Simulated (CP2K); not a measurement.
# SiBrCl3 (bromotrichlorosilane) at wB97X/cc-pVDZ

What is the energy change on altering one bond length of SiBrCl3 (bromotrichlorosilane) at wB97X/cc-pVDZ? 

The results are computed with CP2K 2026.2.

5 further runs of the same task are left out: 2 that didn't finish, 3 set aside as unsound or not needed.

## 1. Starting point

SiBrCl3: 5 atoms, total charge 0, spin state singlet. SMILES: `Cl[Si](Cl)(Cl)Br`. Geometry: relaxed at PBE0-D4/def2-TZVP.

Bond lengths: Cl1–Si2 2.023 Å, Si2–Cl3 2.023 Å, Si2–Cl4 2.023 Å, Si2–Br5 2.188 Å. Angles: Cl1–Si2–Cl3 109.3°, Cl1–Si2–Cl4 109.3°, Cl1–Si2–Br5 109.7°, Cl3–Si2–Cl4 109.3°, Cl3–Si2–Br5 109.7°, Cl4–Si2–Br5 109.7°.

## 2. The energy at wB97X/cc-pVDZ

The input, job.inp:

```
&global
  project_name job
  run_type ENERGY
  print_level MEDIUM
&end global
&force_eval
  method Quickstep
  &dft
    basis_set_file_name ./cc_pvdz.basis
    potential_file_name POTENTIAL
    ! Quickstep
    &qs
      method GAPW
      eps_default 1.0E-10
    &end qs
    ! plane-wave cutoff in Ry
    &mgrid
      cutoff 280
      rel_cutoff 50
      ngrids 4
    &end mgrid
    &poisson
      periodic NONE
      poisson_solver MULTIPOLE
    &end poisson
    ! SCF settings
    &scf
      scf_guess ATOMIC
      eps_scf 1.0E-07
      max_scf 150
      added_mos 3
      &diagonalization
        algorithm STANDARD
      &end diagonalization
      &mixing
        method DIRECT_P_MIXING
        alpha 0.4
      &end mixing
    &end scf
    ! exchange and correlation
    &xc
      &xc_functional
        &hyb_gga_xc_wb97x
        &end hyb_gga_xc_wb97x
      &end xc_functional
      ! exact exchange
      &hf
        fraction 1.0
        &screening
          eps_schwarz 1.0E-10
        &end screening
        &interaction_potential
          potential_type MIX_CL
          scale_coulomb 0.157706
          scale_longrange 0.842294
          omega 0.3
        &end interaction_potential
        &memory
          max_memory 1050
        &end memory
      &end hf
    &end xc
    &print
      &moments
        periodic F
        reference COM
        max_moment 1
      &end moments
      &mo ON
        energies T
        occupation_numbers T
        ndigits 6
        &each
          qs_scf 0
        &end each
        add_last NUMERIC
      &end mo
      &lowdin ON
      &end lowdin
      &hirshfeld OFF
      &end hirshfeld
    &end print
  &end dft
  ! structure
  &subsys
    ! vacuum box
    &cell
      abc 10 10.2 10.2
      periodic NONE
    &end cell
    &coord
      UNIT bohr
      Cl    -1.6117474    -0.4113934     3.4423251
      Si     0.0064251    -0.0805023    -0.0060471
      Cl     3.1945820    -2.1886808    -0.1118718
      Cl    -2.4296209    -1.3411386    -2.6698051
      Br     0.9342806     3.8822534    -0.7330248
    &end coord
    &topology
      &center_coordinates
      &end center_coordinates
    &end topology
    &kind Cl
      basis_set cc-pVDZ
      potential ALL
      lebedev_grid 194
      radial_grid 100
    &end kind
    &kind Si
      basis_set cc-pVDZ
      potential ALL
      lebedev_grid 194
      radial_grid 100
    &end kind
    &kind Br
      basis_set cc-pVDZ
      potential ALL
      lebedev_grid 194
      radial_grid 100
    &end kind
  &end subsys
&end force_eval
```

On the command line:

```bash
$ OMP_NUM_THREADS=1 cp2k.psmp job.inp > job.out
```

The program printed:

```text
CP2K| version string:                                       CP2K version 2026.2
[...]
 GLOBAL| Method name                                                        CP2K
[...]
 GLOBAL| Run type                                                         ENERGY
[...]
 DFT| Spin restricted Kohn-Sham (RKS) calculation                            RKS
 DFT| Multiplicity                                                             1
[...]
 DFT| Charge                                                                   0
[...]
 FUNCTIONAL| HYB_GGA_XC_WB97X:
[...]
 QS| Method:                                                                GAPW
[...]
 QS| Density cutoff [a.u.]:                                                140.0
[...]
 QS| Relative density cutoff [a.u.]:                                        25.0
[...]
                             - Atoms:                                          5
[...]
                             - Spherical basis functions:                     99
[...]
 Number of electrons:                                                        100
[...]
     1 P_Mix/Diag. 0.40E+00   61.9     0.97758933     -4245.1802602379 -4.25E+03
[...]
    16 DIIS/Diag.  0.43E-07    1.7     0.00000008     -4244.4468415864  3.64E-12
  *** SCF run converged in    16 steps ***
[...]
  Overlap energy of the core charge distribution:               0.00000010211030
  Self energy of the core charge distribution:              -1413.31992628085686
  Core Hamiltonian energy:                                  -3033.50023008428161
  Hartree energy:                                             196.41902285786131
  Exchange-correlation energy:                                -19.34600806526847
  Hartree-Fock Exchange energy:                               -44.03058979649617
[...]
                     Mulliken Population Analysis
 #  Atom  Element  Kind  Atomic population                           Net charge
       1     Cl       1         17.129576                             -0.129576
       2     Si       2         13.497436                              0.502564
       3     Cl       1         17.130292                             -0.130292
       4     Cl       1         17.130751                             -0.130751
       5     Br       3         35.111945                             -0.111945
 # Total charge                            100.000000                 -0.000000
[...]
  Dipole moment [Debye]
    X=  0.5346660E-01 Y=  0.2210195E+00 Z= -0.2966634E-01  Total=      0.2293216
 ENERGY| Total FORCE_EVAL ( QS ) energy [hartree]          -4244.446841586403025
[...]
```

Run time: 89 s. Hardware: 1 thread of Intel Xeon Platinum 8488C (Sapphire Rapids), shared host; peak memory 0.71 GiB.

## 3. The distorted shape at the same level

The input, molecule.xyz:

```xyz
5

Cl    -2.877418     1.121018     1.888800
Si    -2.021118     1.296118     0.064000
Cl     1.690500    -1.158200    -0.059200
Cl    -3.310218     0.629018    -1.345600
Br    -1.530118     3.393118    -0.320700
```

The input, qs.inp:

```
&FORCE_EVAL
 METHOD QS
 &DFT
  BASIS_SET_FILE_NAME ./cc_pvdz.basis
  POTENTIAL_FILE_NAME POTENTIAL
  CHARGE 0
  MULTIPLICITY 1
  &QS
   METHOD GAPW
   EPS_DEFAULT 1.0E-10
  &END QS
  &MGRID
   CUTOFF 280
   REL_CUTOFF 50
   NGRIDS 4
  &END MGRID
  &POISSON
   PERIODIC NONE
   POISSON_SOLVER MULTIPOLE
  &END POISSON
  &SCF
   SCF_GUESS ATOMIC
   EPS_SCF 1.0E-07
   MAX_SCF 80
   ADDED_MOS 10
   &DIAGONALIZATION
    ALGORITHM STANDARD
   &END DIAGONALIZATION
   &MIXING
    METHOD DIRECT_P_MIXING
    ALPHA 0.4
   &END MIXING
  &END SCF
  &XC
   &XC_FUNCTIONAL
    &HYB_GGA_XC_WB97X
    &END HYB_GGA_XC_WB97X
   &END XC_FUNCTIONAL
   &HF
    FRACTION 1.0
    &SCREENING
     EPS_SCHWARZ 1.0E-10
     SCREEN_ON_INITIAL_P F
    &END SCREENING
    &INTERACTION_POTENTIAL
     POTENTIAL_TYPE MIX_CL
     SCALE_COULOMB 0.157706
     SCALE_LONGRANGE 0.842294
     OMEGA 0.3
    &END INTERACTION_POTENTIAL
    &MEMORY
     MAX_MEMORY 1050
    &END MEMORY
   &END HF
  &END XC
  &PRINT
   &MOMENTS
    PERIODIC F
    REFERENCE COM
    MAX_MOMENT 1
   &END MOMENTS
   &MO ON
    ENERGIES T
    OCCUPATION_NUMBERS T
    NDIGITS 6
    &EACH
     QS_SCF 0
    &END EACH
    ADD_LAST NUMERIC
   &END MO
   &LOWDIN ON
   &END LOWDIN
   &HIRSHFELD OFF
   &END HIRSHFELD
  &END PRINT
 &END DFT
 &SUBSYS
  &CELL
   ABC [angstrom] 12 11.6 10.2
   PERIODIC NONE
  &END CELL
  &TOPOLOGY
   COORD_FILE_NAME molecule.xyz
   COORD_FILE_FORMAT XYZ
   &CENTER_COORDINATES
   &END CENTER_COORDINATES
  &END TOPOLOGY
  &KIND Cl
   BASIS_SET cc-pVDZ
   POTENTIAL ALL
   LEBEDEV_GRID 194
   RADIAL_GRID 100
  &END KIND
  &KIND Si
   BASIS_SET cc-pVDZ
   POTENTIAL ALL
   LEBEDEV_GRID 194
   RADIAL_GRID 100
  &END KIND
  &KIND Br
   BASIS_SET cc-pVDZ
   POTENTIAL ALL
   LEBEDEV_GRID 194
   RADIAL_GRID 100
  &END KIND
 &END SUBSYS
&END FORCE_EVAL
&GLOBAL
 PROJECT qs
 RUN_TYPE ENERGY
 PRINT_LEVEL MEDIUM
&END GLOBAL
```

On the command line:

```bash
$ OMP_NUM_THREADS=1 cp2k.psmp qs.inp > qs.out
```

The program printed:

```text
CP2K| version string:                                       CP2K version 2026.2
[...]
 GLOBAL| Method name                                                        CP2K
[...]
 GLOBAL| Run type                                                         ENERGY
[...]
 DFT| Spin restricted Kohn-Sham (RKS) calculation                            RKS
 DFT| Multiplicity                                                             1
[...]
 DFT| Charge                                                                   0
[...]
 FUNCTIONAL| HYB_GGA_XC_WB97X:
[...]
 QS| Method:                                                                GAPW
[...]
 QS| Density cutoff [a.u.]:                                                140.0
[...]
 QS| Relative density cutoff [a.u.]:                                        25.0
[...]
                             - Atoms:                                          5
[...]
                             - Spherical basis functions:                     99
[...]
 Number of electrons:                                                        100
[...]
     1 P_Mix/Diag. 0.40E+00   54.3     0.98155582     -4244.6619276545 -4.24E+03
[...]
    45 DIIS/Diag.  0.88E-07    1.9     0.00000010     -4244.2322782912 -1.82E-12
  *** SCF run converged in    45 steps ***
[...]
  Overlap energy of the core charge distribution:               0.00000008936128
  Self energy of the core charge distribution:              -1413.31992628085686
  Core Hamiltonian energy:                                  -3033.76132096635274
  Hartree energy:                                             196.69995678192132
  Exchange-correlation energy:                                -19.20465438652533
  Hartree-Fock Exchange energy:                               -43.94168835180561
[...]
                     Mulliken Population Analysis
 #  Atom  Element  Kind  Atomic population                           Net charge
       1     Cl       1         17.048964                             -0.048964
       2     Si       2         13.453607                              0.546393
       3     Cl       1         17.445473                             -0.445473
       4     Cl       1         17.048795                             -0.048795
       5     Br       3         35.003161                             -0.003161
 # Total charge                            100.000000                 -0.000000
[...]
  Dipole moment [Debye]
    X= -0.7524659E+01 Y=  0.5560517E+01 Z=  0.1777935E+00  Total=      9.3579617
 ENERGY| Total FORCE_EVAL ( QS ) energy [hartree]          -4244.232278291186049
[...]
```

Wall time 2.6 min (1 thread of Intel Xeon Platinum 8488C (Sapphire Rapids), shared host); peak memory 0.85 GiB.

## 4. What came out

Level: wB97X/cc-pVDZ.

```
                                                           quantity           value
                                          first shape: total energy  -4244.44684 Eh
                                         first shape: dipole moment          0.23 D
                                           first shape: HOMO energy       -11.34 eV
                                           first shape: LUMO energy         1.39 eV
                                         first shape: HOMO–LUMO gap        12.73 eV
                                      distorted shape: total energy  -4244.23228 Eh
                                     distorted shape: dipole moment          9.36 D
                                       distorted shape: HOMO energy        -8.61 eV
                                       distorted shape: LUMO energy        -4.48 eV
                                     distorted shape: HOMO–LUMO gap         4.13 eV
energy change with the Si2–Cl3 bond stretched from 2.023 to 4.451 Å        5.839 eV
```

With the Si2–Cl3 bond stretched from 2.023 to 4.451 Å the energy rises by 5.84 eV (135 kcal/mol). The first shape isn't relaxed at this level, so the change isn't measured from a minimum. A restricted reference can't describe the breaking bond well at this length.
